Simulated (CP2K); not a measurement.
# AM1 run of CH4OSSi (SMILES S[SiH]1CO1)

Aim: the vertical singlet–triplet gap of CH4OSSi at AM1, from 2 runs. The job is set up through an ASE script.

Program for the calculation: CP2K 2026.2.

## 1. Starting point

CH4OSSi: 8 atoms, total charge 0, spin state singlet. As SMILES, `S[SiH]1CO1`. The shape is that of a GFN2-xTB optimisation. This is one conformer, not always the lowest.

Bond lengths: S1–Si2 2.133 Å, Si2–C3 1.842 Å, Si2–O4 1.641 Å, C3–O4 1.475 Å, S1–H5 1.325 Å, Si2–H6 1.439 Å, C3–H7 1.081 Å, C3–H8 1.080 Å. Some angles: S1–Si2–C3 121.4°, S1–Si2–O4 114.6°, C3–Si2–O4 49.7°, Si2–C3–O4 58.0°, Si2–O4–C3 72.3°, S1–Si2–H6 114.3°, C3–Si2–H6 122.0°, O4–Si2–H6 117.9°, Si2–S1–H5 95.6°, Si2–C3–H7 122.8°.

## 2. Energy and forces at AM1

Contents of run.py:

```python
import numpy as np
from ase import Atoms
from ase.calculators.cp2k import CP2K

atoms = Atoms(['S', 'Si', 'C', 'O', 'H', 'H', 'H', 'H'],
              positions=[(-1.946680, 0.780390, -0.964720),
                         (0.028590, 0.753560, -0.160590),
                         (0.954280, -0.824130, 0.059920),
                         (0.213250, -0.191870, 1.167480),
                         (-2.494350, 0.077000, 0.015820),
                         (0.691100, 2.030550, -0.174500),
                         (0.537940, -1.787380, -0.198800),
                         (2.015880, -0.838120, 0.255400)])
atoms.set_cell([20.5, 19.8, 18.1])
atoms.center()
template = """
&FORCE_EVAL
  METHOD QS
  &DFT
    CHARGE 0
    MULTIPLICITY 1
    ! Quickstep
    &QS
      METHOD AM1
      EPS_DEFAULT 1.0E-10
      &SE
        &COULOMB
          CUTOFF [angstrom] 50
          RC_RANGE [angstrom] 0
        &END COULOMB
        &EXCHANGE
          CUTOFF [angstrom] 50
          RC_RANGE [angstrom] 0
        &END EXCHANGE
      &END SE
    &END QS
    ! cluster boundary conditions
    &POISSON
      PERIODIC NONE
      POISSON_SOLVER ANALYTIC
    &END POISSON
    &SCF
      SCF_GUESS ATOMIC
      EPS_SCF 1.0E-06
      MAX_SCF 100
      ADDED_MOS 8
      &DIAGONALIZATION
        ALGORITHM STANDARD
      &END DIAGONALIZATION
      &MIXING
        METHOD DIRECT_P_MIXING
        ALPHA 0.4
      &END MIXING
    &END SCF
    &PRINT
      &MOMENTS
        PERIODIC F
        REFERENCE COM
        MAX_MOMENT 1
      &END MOMENTS
      &MO ON
        ENERGIES T
        OCCUPATION_NUMBERS T
        NDIGITS 6
        &EACH
          QS_SCF 0
        &END EACH
        ADD_LAST NUMERIC
      &END MO
      &HIRSHFELD OFF
      &END HIRSHFELD
    &END PRINT
  &END DFT
  &SUBSYS
  &END SUBSYS
&END FORCE_EVAL
"""
cp2k = CP2K(command="cp2k.psmp -s", label="molecule", inp=template, basis_set=None, basis_set_file=None, potential_file=None, pseudo_potential=None, xc=None, cutoff=None, max_scf=None, charge=None, uks=False,
            force_eval_method=None, print_level="LOW", poisson_solver=None, stress_tensor=False)
atoms.calc = cp2k
e = atoms.get_potential_energy()
f = atoms.get_forces()
print(f"energy = {e:.6f} eV")
print("forces (eV/angstrom):")
for s, v in zip(atoms.get_chemical_symbols(), f):
    print(f"{s:2s} {v[0]:10.5f} {v[1]:10.5f} {v[2]:10.5f}")
```

Started as:

```bash
$ OMP_NUM_THREADS=1 python run.py
```

Standard output:

```text
energy = -780.281113 eV
forces (eV/angstrom):
S    -1.54768    0.21474   -0.88900
Si    0.96764    2.90215   -3.74167
C    -1.49049    1.96609    0.81357
O     1.55728   -4.28272    3.86191
H    -0.16553   -0.14664    0.06571
H     0.13423    0.17576   -0.25376
H    -0.30619   -0.74553   -0.09847
H     0.85074   -0.08385    0.24172
```

molecule.out:

```text
CP2K| version string:                                       CP2K version 2026.2
 CP2K| Input file name                                              molecule.inp

[... 16 lines left out ...]
 *** WARNING in qs_kind_types.F:2264 :: Information provided in the input ***
[... 5 lines left out ...]
 *** WARNING in qs_kind_types.F:2264 :: Information provided in the input ***
[... 5 lines left out ...]
 *** WARNING in qs_kind_types.F:2264 :: Information provided in the input ***
[... 75 lines left out ...]
  *** SCF run converged in    17 steps ***
[... 9 lines left out ...]
  Heat of formation [kcal/mol]:                               -10.05222081255772
[... 14 lines left out ...]
 SE_DIPOLE| Moment [a.u.]          -0.46880209       0.08564952       0.11937996
[... 1 line left out ...]
 SE_DIPOLE| Derivative [a.u.]       0.00000000       0.00000000       0.00000000
[... 27 lines left out ...]
 -------------------------------------------------------------------------------
```

Run time: 1.2 s. Hardware: 1 thread of Arm Neoverse N1, shared host; peak memory 0.14 GiB.

## 3. The triplet at the same level

Contents of job.py:

```python
import numpy as np
from ase import Atoms
from ase.calculators.cp2k import CP2K

atoms = Atoms(['S', 'Si', 'C', 'O', 'H', 'H', 'H', 'H'],
              positions=[(-1.946680, 0.780390, -0.964720),
                         (0.028590, 0.753560, -0.160590),
                         (0.954280, -0.824130, 0.059920),
                         (0.213250, -0.191870, 1.167480),
                         (-2.494350, 0.077000, 0.015820),
                         (0.691100, 2.030550, -0.174500),
                         (0.537940, -1.787380, -0.198800),
                         (2.015880, -0.838120, 0.255400)])
atoms.set_cell([20.5, 19.8, 18.1])
atoms.center()
template = """
&FORCE_EVAL
  METHOD QUICKSTEP
  &DFT
    CHARGE 0
    MULTIPLICITY 3
    SPIN_POLARIZED T
    &QS
      METHOD AM1
      EPS_DEFAULT 1.0E-10
      &SE
        &COULOMB
          CUTOFF [angstrom] 50
          RC_RANGE [angstrom] 0
        &END COULOMB
        &EXCHANGE
          CUTOFF [angstrom] 50
          RC_RANGE [angstrom] 0
        &END EXCHANGE
      &END SE
    &END QS
    &POISSON
      PERIODIC NONE
      POISSON_SOLVER ANALYTIC
    &END POISSON
    &SCF
      SCF_GUESS ATOMIC
      EPS_SCF 1.0E-06
      MAX_SCF 80
      ADDED_MOS 2
      &DIAGONALIZATION
        ALGORITHM STANDARD
      &END DIAGONALIZATION
      &MIXING
        METHOD DIRECT_P_MIXING
        ALPHA 0.4
      &END MIXING
    &END SCF
    &PRINT
      &MOMENTS
        PERIODIC F
        REFERENCE COM
        MAX_MOMENT 1
      &END MOMENTS
      &MO ON
        ENERGIES T
        OCCUPATION_NUMBERS T
        NDIGITS 6
        &EACH
          QS_SCF 0
        &END EACH
        ADD_LAST NUMERIC
      &END MO
      &HIRSHFELD OFF
      &END HIRSHFELD
    &END PRINT
  &END DFT
  &SUBSYS
  &END SUBSYS
&END FORCE_EVAL
"""
calc = CP2K(command="cp2k.psmp -s", label="run", inp=template, basis_set=None, basis_set_file=None, potential_file=None, pseudo_potential=None, xc=None, cutoff=None, max_scf=None, charge=None, uks=False,
            force_eval_method=None, print_level="LOW", poisson_solver=None, stress_tensor=False)
atoms.calc = calc
print("E / eV:", round(atoms.get_potential_energy(), 6))
forces = atoms.get_forces()
print(np.array2string(forces, precision=5, suppress_small=True))
print("largest force / (eV/A): %.4f" % np.linalg.norm(forces, axis=1).max())
```

Started as:

```bash
$ OMP_NUM_THREADS=1 python job.py
```

Standard output:

```text
E / eV: -778.873982
[[-1.05672  0.00921 -0.36204]
 [-0.00321  3.65927 -4.97484]
 [-1.56997  1.76953  1.69481]
 [ 2.00677 -5.11878  3.99764]
 [-0.17561 -0.02126 -0.15025]
 [ 0.33073  0.33507 -0.17903]
 [-0.35402 -0.67078 -0.17467]
 [ 0.82204  0.03774  0.14838]]
largest force / (eV/A): 6.7978
```

run.out:

```text
CP2K| version string:                                       CP2K version 2026.2
 CP2K| Input file name                                                   run.inp

[... 19 lines left out ...]
 *** WARNING in qs_kind_types.F:2264 :: Information provided in the input ***
[... 8 lines left out ...]
 *** WARNING in qs_kind_types.F:2264 :: Information provided in the input ***
[... 100 lines left out ...]
  Total energy [eV]:                                         -778.87398241566734
[... 29 lines left out ...]
 SE_DIPOLE| Moment [a.u.]           0.78980661       0.11559067       0.76372111
[... 26 lines left out ...]
 dbcsr_finalize                     969 11.1    0.003    0.003    0.010    0.010
[... 2 lines left out ...]
 -------------------------------------------------------------------------------
```

Run time: 1.2 s. Hardware: 1 thread of Arm Neoverse N1, shared host; peak memory 0.14 GiB.

## 4. What came out

At AM1:

| quantity | value |
| --- | --- |
| singlet: total energy | -28.67480 Eh |
| singlet: dipole moment | 1.25 D |
| singlet: HOMO energy | -9.76 eV |
| singlet: LUMO energy | -1.46 eV |
| singlet: HOMO–LUMO gap | 8.30 eV |
| singlet: heat of formation | -10.1 kcal/mol |
| triplet: total energy | -28.62309 Eh |
| triplet: dipole moment | 2.81 D |
| triplet: HOMO energy (highest over α and β) | -8.37 eV |
| triplet: LUMO energy (lowest over α and β) | -2.89 eV |
| triplet: heat of formation | 22.4 kcal/mol |
| vertical energy of the triplet above the singlet | 1.407 eV |

**Reading.** At this shape the triplet lies 1.41 eV (32 kcal/mol) above the singlet.
